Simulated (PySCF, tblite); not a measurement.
**C6H8BNO: geometry, infrared bands and NMR shifts**

Wanted: the infrared bands and NMR shifts of C6H8BNO (`O=CCC1=CCC#[N+][BH2-]1`), by calculation.

The runs use tblite 0.8.0 and PySCF 2.14.0, with density-fitted response routines of our own; the level of theory stands in each step. All values are computed, except where a source is named. Atoms count from 0, in the outputs and in this text.

## Step 1: Starting geometry

17 atoms, charge 0, multiplicity 1; geometry from: force field or distance geometry start.

Bonds of the start (Å): O0–C1 1.23, C1–C2 1.49, C2–C3 1.52, C3–C4 1.38, C4–C5 1.56, C5–C6 1.43, C6–N7 1.14, N7–B8 1.48, B8–C3 1.67, C1–H9 1.09, C2–H10 1.11, C2–H11 1.11, C4–H12 1.08, C5–H13 1.11, C5–H14 1.12, B8–H15 1.20, B8–H16 1.18.

## Step 2: Optimising the geometry with GFN2-xTB

The job: settings as JSON, then the geometry in Å.

```
{"job": {"kind": "relax", "xc": "GFN2-xTB", "basis": "xTB"}, "charge": 0, "multiplicity": 1}
O      3.621100     0.473100     0.460100
C      2.388700     0.475200     0.509000
C      1.617200    -0.472900    -0.343500
C      0.125400    -0.277900    -0.150100
C     -0.509300     0.853400    -0.635000
C     -2.030300     1.161300    -0.498300
C     -2.474400     0.017900     0.229100
N     -2.099700    -0.954700     0.699100
B     -0.710400    -1.457900     0.679500
H      1.888300     1.148900     1.206700
H      1.856900    -0.294000    -1.416400
H      1.901400    -1.514100    -0.095900
H      0.082400     1.593200    -1.163600
H     -2.511600     1.212700    -1.492300
H     -2.188700     2.097500     0.095000
H     -0.307300    -1.558700     1.804100
H     -0.656900    -2.491000     0.102400
```

Run with:

```console
$ OMP_NUM_THREADS=1 python probes_run.py task.json out
```

One launch serves the whole session: the jobs run in the order shown.

Output:

```text
step      E/eV     max force
  0    -681.11699    3.233
  1    -681.19762    4.210
  2    -681.38396    1.726
  3    -681.40446    1.338
  4    -681.44398    0.635
  5    -681.45897    0.659
  6    -681.46926    0.283
  7    -681.47570    0.144
  8    -681.47977    0.166
  9    -681.48180    0.097
 10    -681.48265    0.056
 11    -681.48315    0.048
 12    -681.48362    0.060
 13    -681.48404    0.053
 14    -681.48438    0.045
 15    -681.48463    0.052
 16    -681.48485    0.056
 17    -681.48508    0.047
 18    -681.48530    0.036
 19    -681.48548    0.030
 20    -681.48563    0.034
 21    -681.48581    0.049
 22    -681.48602    0.061
 23    -681.48620    0.049
 24    -681.48632    0.030
 25    -681.48641    0.025
 26    -681.48653    0.030
 27    -681.48668    0.040
 28    -681.48685    0.041
 29    -681.48701    0.036
 30    -681.48717    0.031
 31    -681.48733    0.029
 32    -681.48746    0.030
 33    -681.48756    0.028
 34    -681.48766    0.030
 35    -681.48778    0.030
 36    -681.48790    0.032
 37    -681.48799    0.031
 38    -681.48807    0.023
 39    -681.48814    0.025
 40    -681.48823    0.024
 41    -681.48835    0.034
 42    -681.48849    0.041
 43    -681.48868    0.046
 44    -681.48897    0.058
 45    -681.48939    0.072
 46    -681.48992    0.076
 47    -681.49048    0.065
 48    -681.49117    0.091
 49    -681.48798    0.649
 50    -681.49219    0.079
 51    -681.49273    0.073
 52    -681.49431    0.420
 53    -681.49547    0.057
 54    -681.49603    0.064
 55    -681.49308    0.802
 56    -681.49756    0.049
 57    -681.49839    0.062
 58    -681.48903    1.211
 59    -681.49991    0.053
 60    -681.50086    0.053
 61    -681.48249    1.624
 62    -681.50234    0.054
 63    -681.50343    0.062
 64    -681.48674    1.678
 65    -681.50539    0.065
 66    -681.50687    0.070
 67    -681.49055    1.738
 68    -681.50934    0.089
 69    -681.51111    0.135
 70    -681.49457    1.787
 71    -681.51413    0.155
 72    -681.51607    0.199
 73    -681.50551    1.574
 74    -681.51981    0.207
 75    -681.52174    0.241
 76    -681.52297    0.837
 77    -681.52607    0.265
 78    -681.52723    0.229
 79    -681.52943    0.199
 80    -681.52989    0.087
 81    -681.53028    0.050
 82    -681.53083    0.046
 83    -681.53167    0.065
 84    -681.53264    0.088
 85    -681.53383    0.123
 86    -681.53522    0.136
 87    -681.53684    0.208
 88    -681.53856    0.255
 89    -681.53968    0.213
 90    -681.54092    0.208
 91    -681.54213    0.115
 92    -681.54291    0.144
 93    -681.54333    0.070
 94    -681.54351    0.148
 95    -681.54418    0.058
 96    -681.54489    0.034
 97    -681.54538    0.040
 98    -681.54576    0.079
 99    -681.54624    0.131
100    -681.54676    0.135
101    -681.54740    0.104
102    -681.54790    0.075
103    -681.54842    0.052
104    -681.54898    0.053
105    -681.54945    0.161
106    -681.54990    0.111
107    -681.55018    0.159
108    -681.55065    0.109
109    -681.55092    0.032
110    -681.55115    0.050
111    -681.55132    0.044
112    -681.55147    0.032
113    -681.55164    0.032
114    -681.55180    0.035
115    -681.55191    0.027
116    -681.55196    0.014
117    -681.55199    0.013
118    -681.55202    0.014
119    -681.55205    0.012
120    -681.55207    0.013
121    -681.55209    0.012
122    -681.55211    0.013
123    -681.55212    0.011
124    -681.55214    0.007
```

The steps of the relaxation: (not every step is listed)

| step | energy from step 0 (eV) | largest force (eV/Å) |
| --- | --- | --- |
| 0 | 0.0000 | 3.2330 |
| 1 | -0.0806 | 4.2098 |
| 2 | -0.2670 | 1.7264 |
| 3 | -0.2875 | 1.3380 |
| 4 | -0.3270 | 0.6353 |
| 5 | -0.3420 | 0.6587 |
| 6 | -0.3523 | 0.2829 |
| 7 | -0.3587 | 0.1445 |
| 8 | -0.3628 | 0.1659 |
| 19 | -0.3685 | 0.0303 |
| 30 | -0.3702 | 0.0312 |
| 41 | -0.3714 | 0.0337 |
| 52 | -0.3773 | 0.4197 |
| 63 | -0.3864 | 0.0621 |
| 74 | -0.4028 | 0.2069 |
| 85 | -0.4168 | 0.1231 |
| 96 | -0.4279 | 0.0338 |
| 107 | -0.4332 | 0.1587 |
| 118 | -0.4350 | 0.0142 |
| 119 | -0.4351 | 0.0117 |
| 120 | -0.4351 | 0.0130 |
| 121 | -0.4351 | 0.0121 |
| 122 | -0.4351 | 0.0133 |
| 123 | -0.4351 | 0.0107 |
| 124 | -0.4352 | 0.0072 |

Close pairs (by a distance rule), those that changed most:

| bond | before (Å) | after (Å) | change (Å) |
| --- | --- | --- | --- |
| N7–B8 | 1.478 | 1.583 | +0.105 |
| C3–C4 | 1.385 | 1.329 | -0.055 |
| C3–B8 | 1.667 | 1.631 | -0.036 |
| O0–C1 | 1.233 | 1.200 | -0.033 |
| C5–H14 | 1.120 | 1.093 | -0.027 |
| C2–H10 | 1.114 | 1.091 | -0.023 |
| C2–H11 | 1.107 | 1.088 | -0.019 |
| C6–N7 | 1.143 | 1.160 | +0.017 |

The final coordinates are the input of the step that follows.

## Step 3: Infrared spectrum with GFN2-xTB

The job: settings as JSON, then the geometry in Å.

```
{"job": {"kind": "ir", "xc": "GFN2-xTB", "basis": "xTB"}, "charge": 0, "multiplicity": 1}
O      2.805428     1.431499     0.174485
C      2.270681     0.419170     0.534227
C      1.592188    -0.567482    -0.368044
C      0.108006    -0.321248    -0.161083
C     -0.424400     0.784770    -0.671568
C     -1.900774     1.233125    -0.558800
C     -2.380553     0.143905     0.213214
N     -2.121579    -0.855935     0.741864
B     -0.656640    -1.454930     0.727385
H      2.185588     0.166202     1.608206
H      1.883971    -0.386760    -1.403755
H      1.838440    -1.586176    -0.074463
H      0.157224     1.505872    -1.231386
H     -2.370980     1.311431    -1.542129
H     -1.983217     2.195847    -0.047854
H     -0.291152    -1.496025     1.853485
H     -0.719230    -2.511235     0.196307
```

Output:

```text
mode    cm-1     km/mol
  1      24.6      6.75
  2      59.2      6.24
  3     136.3      2.99
  4     186.3      2.92
  5     219.2      5.86
  6     262.5     10.43
  7     297.5      1.89
  8     343.9      2.71
  9     404.5      4.86
 10     473.3     11.81
 11     509.9     13.37
 12     592.8      6.69
 13     608.9     22.40
 14     725.7      3.97
 15     729.6      2.11
 16     808.8     28.97
 17     852.4      7.90
 18     893.9      0.95
 19     911.1      0.70
 20     923.8      0.17
 21     983.2    108.52
 22     985.2      6.18
 23    1046.4     23.00
 24    1057.1     15.74
 25    1069.6      0.05
 26    1099.8     14.60
 27    1132.1     53.42
 28    1171.5     15.48
 29    1190.7     11.96
 30    1220.0     26.38
 31    1277.8      2.28
 32    1372.9     23.74
 33    1413.6     11.99
 34    1449.3      2.77
 35    1654.9     28.11
 36    1778.8    369.20
 37    2256.6    175.89
 38    2506.7    141.62
 39    2514.7    153.56
 40    2774.8    109.70
 41    2939.2      5.33
 42    2961.9     21.02
 43    2987.4     21.57
 44    3013.7      9.23
 45    3038.5     18.23
```

The strongest bands and the atoms that carry them (share of the mass-weighted mode):

| cm⁻¹ | km/mol | atoms |
| --- | --- | --- |
| 809 | 29.0 | H15 24 %, H16 23 %, H12 20 %, B8 19 % |
| 983 | 108.5 | H16 38 %, H15 35 %, B8 16 % |
| 1132 | 53.4 | H10 40 %, H11 29 %, C1 16 % |
| 1779 | 369.2 | C1 60 %, O0 39 % |
| 2257 | 175.9 | C6 59 %, N7 39 % |
| 2507 | 141.6 | H15 93 % |
| 2515 | 153.6 | H16 93 % |
| 2775 | 109.7 | H9 94 % |

## Step 4: Nuclear shieldings: PBE0/pcSseg-1

Same as in step 3 but for these lines:

```diff
@@ -1,2 +1,2 @@
-{"job": {"kind": "ir", "xc": "GFN2-xTB", "basis": "xTB"}, "charge": 0, "multiplicity": 1}
+{"job": {"kind": "nmr", "xc": "PBE0", "basis": "pcSseg-1"}, "charge": 0, "multiplicity": 1}
 O      2.805428     1.431499     0.174485
```

Method: GIAO PBE0/pcSseg-1 NMR shielding, non-relativistic, gas phase.

Output:

```text
coarse grid: 14712 points
cycle   1  E = -387.4520610842  dE =  1.559e+00  |g| = 8.618e-01  |ddm| = 3.808e+00
cycle   2  E = -386.4812237889  dE =  9.708e-01  |g| = 2.209e+00  |ddm| = 2.942e+00
cycle   3  E = -387.6072682507  dE = -1.126e+00  |g| = 2.328e-01  |ddm| = 2.538e+00
cycle   4  E = -387.6196215920  dE = -1.235e-02  |g| = 1.448e-01  |ddm| = 4.656e-01
cycle   5  E = -387.6225805624  dE = -2.959e-03  |g| = 9.000e-02  |ddm| = 1.604e-01
cycle   6  E = -387.6242939662  dE = -1.713e-03  |g| = 1.892e-02  |ddm| = 6.461e-02
cycle   7  E = -387.6243662677  dE = -7.230e-05  |g| = 5.745e-03  |ddm| = 1.910e-02
cycle   8  E = -387.6243740068  dE = -7.739e-06  |g| = 1.407e-03  |ddm| = 6.985e-03
final grid: 143632 points
cycle   9  E = -387.6868488975  dE = -3.468e-05  |g| = 1.178e-02  |ddm| = 3.861e-02
cycle  10  E = -387.6867821328  dE =  6.676e-05  |g| = 2.227e-02  |ddm| = 2.454e-02
cycle  11  E = -387.6868763031  dE = -9.417e-05  |g| = 2.444e-03  |ddm| = 1.676e-02
cycle  12  E = -387.6868776018  dE = -1.299e-06  |g| = 6.226e-04  |ddm| = 2.233e-03
cycle  13  E = -387.6868776705  dE = -6.874e-08  |g| = 3.179e-04  |ddm| = 6.245e-04
cycle  14  E = -387.6868776920  dE = -2.148e-08  |g| = 7.695e-05  |ddm| = 2.296e-04
cycle  15  E = -387.6868776932  dE = -1.209e-09  |g| = 2.718e-05  |ddm| = 7.392e-05
cycle  16  E = -387.6868776934  dE = -1.723e-10  |g| = 6.843e-06  |ddm| = 2.710e-05
converged SCF energy = -387.6868776934

GIAO shielding tensors (ppm)
atom      isotropic    diamagn.    paramagn.     s11        s22        s33       span
  0 O     -326.439     398.398    -724.836   -905.640   -418.732    345.055   1250.695
  1 C      -14.591     250.591    -265.182   -116.182    -26.777     99.185    215.367
  2 C      139.873     249.775    -109.902    110.353    135.894    173.371     63.018
  3 C       21.140     263.226    -242.086   -106.962     18.527    151.856    258.818
  4 C       64.153     262.338    -198.185    -40.061    109.356    123.165    163.226
  5 C      149.332     257.732    -108.400    108.644    161.580    177.771     69.127
  6 C       24.299     275.685    -251.385   -120.684    -71.690    265.272    385.956
  7 N      -28.645     339.154    -367.799   -202.777   -155.383    272.224    475.001
  8 B       96.263     190.943     -94.680     39.780    114.027    134.981     95.201
  9 H       21.996      29.513      -7.518     20.056     20.582     25.349      5.293
 10 H       28.589      31.664      -3.075     25.561     27.398     32.807      7.246
 11 H       28.461      31.335      -2.874     25.380     28.806     31.197      5.817
 12 H       26.087      35.750      -9.662     22.757     25.621     29.884      7.127
 13 H       27.647      29.378      -1.731     23.645     25.245     34.050     10.404
 14 H       27.684      30.245      -2.561     23.891     25.277     33.884      9.993
 15 H       27.220      31.403      -4.184     22.766     28.761     30.131      7.365
 16 H       27.331      30.906      -3.575     22.946     28.787     30.259      7.313
```

Wall time 62 s (1 thread of Arm Neoverse N1, shared host); peak memory 0.85 GiB.

The references, computed at this level on geometries of the same kind, shield at (ppm): ¹H TMS 31.72, ¹³C TMS 186.9, ¹⁵N NH3 267.7, ¹⁷O H2O 336.1, ¹¹B BF3·OEt2 100.1. Their shielding less the atom's gives the shift. The references are single molecules in the gas phase, so shifts against H2O, NH3, PH3, H3PO4 or CFCl3 are not on the usual liquid scales and can be off by tens of ppm. Atoms listed in one row are averaged.

| atoms | environment | σ (ppm) | δ (ppm) | δ scaled to CDCl3 |
| --- | --- | --- | --- | --- |
| C1 | aldehyde carbonyl carbon | -14.6 | 201.5 | 194.8 |
| C3 | fully substituted alkene carbon | 21.1 | 165.8 | 159.9 |
| C6 | nitrilium-type carbon | 24.3 | 162.6 | 156.8 |
| C4 | alkene CH | 64.2 | 122.8 | 117.9 |
| C2 | sp3 CH2 α to a carbonyl | 139.9 | 47.1 | 44.0 |
| C5 | allylic sp3 CH2 | 149.3 | 37.6 | 34.8 |
| H9 | hydrogen on an aldehyde carbonyl carbon | 22.00 | 9.72 | 9.27 |
| H12 | hydrogen on an alkene CH | 26.09 | 5.63 | 5.41 |
| H15, H16 | hydrogen on a boron bonded to C, N, in a 6-membered ring | 27.28 | 4.44 | – |
| H13, H14 | hydrogen on an allylic sp3 CH2 | 27.67 | 4.05 | 3.93 |
| H10, H11 | hydrogen on an sp3 CH2 α to a carbonyl | 28.52 | 3.19 | 3.11 |
| O0 | aldehyde oxygen | -326.4 | 662.5 | – |
| N7 | donor nitrogen of a Lewis adduct | -28.6 | 296.4 | – |
| B8 | boron bonded to C, N, 2 H, in a 6-membered ring | 96.3 | 3.8 | – |

The scaled column applies a straight-line fit of computed shieldings to shifts measured in CDCl3 (root-mean-square error 0.16 ppm for H, 1.9 ppm for C).

Charges from the same density, by scheme (e):

| atoms | Mulliken | IAO | Hirshfeld | ESP fit |
| --- | --- | --- | --- | --- |
| O0 | -0.36 | -0.40 | -0.24 | -0.47 |
| C1 | 0.24 | 0.28 | 0.14 | 0.46 |
| C2 | -0.14 | -0.30 | -0.07 | -0.21 |
| C3 | -0.43 | -0.06 | -0.04 | -0.12 |
| C4 | -0.18 | -0.19 | -0.06 | -0.15 |
| C5 | -0.11 | -0.29 | -0.03 | -0.22 |
| C6 | 0.27 | 0.27 | 0.18 | 0.33 |
| N7 | -0.32 | -0.07 | -0.05 | -0.24 |
| B8 | 0.24 | -0.22 | -0.02 | 0.20 |

Mayer bond orders: O0–C1 2.00, C1–C2 0.97, C2–C3 1.05, C3–C4 1.85, C4–C5 0.99, C5–C6 1.09, C6–N7 2.56, N7–B8 0.58, B8–C3 0.81.

Ring of atoms C3, C4, C5, C6, N7, B8: NICS(0) -6.5, NICS(1) -3.2, NICS(1)zz -3.9 ppm (means of both faces).

## Step 5: Summary of results

```
                                                              quantity                                       value
                             strongest single infrared mode (GFN2-xTB)                       1779 cm⁻¹, 369 km/mol
                                          zero-point energy (GFN2-xTB)                               78.4 kcal/mol
                                ¹³C shifts against TMS (PBE0/pcSseg-1)  201.5, 165.8, 162.6, 122.8, 47.1, 37.6 ppm
¹H shifts against TMS (PBE0/pcSseg-1, means over atoms taken as alike)            9.72, 5.63, 4.44, 4.05, 3.19 ppm
                                ¹⁷O shifts against H2O (PBE0/pcSseg-1)                                   662.5 ppm
                                ¹⁵N shifts against NH3 (PBE0/pcSseg-1)                                   296.4 ppm
                           ¹¹B shifts against BF3·OEt2 (PBE0/pcSseg-1)                                     3.8 ppm
```

In words: Over 124 steps the energy fell by 0.435 eV; of the close pairs, N7–B8 changed most, 1.478 to 1.583 Å. No mode is imaginary among the 45: a minimum at this level. The strongest single mode, at 1779 cm⁻¹, moves mainly C1 and O0. Unscaled tight-binding wavenumbers are off by several per cent, some by more. Its intensities can rank the bands wrongly. C1 (aldehyde carbonyl carbon) lies farthest downfield among carbon, at 201.5 ppm; the double bond to the heteroatom, with no lone-pair donor beside it, deshields it most. H9 (hydrogen on an aldehyde carbonyl carbon) lies farthest downfield among hydrogen, at 9.72 ppm; the C=O anisotropy and electron withdrawal place aldehyde protons far downfield. At PBE0/pcSseg-1: The widest tensor belongs to O0: span 1251 ppm, with a paramagnetic part of -725 ppm.
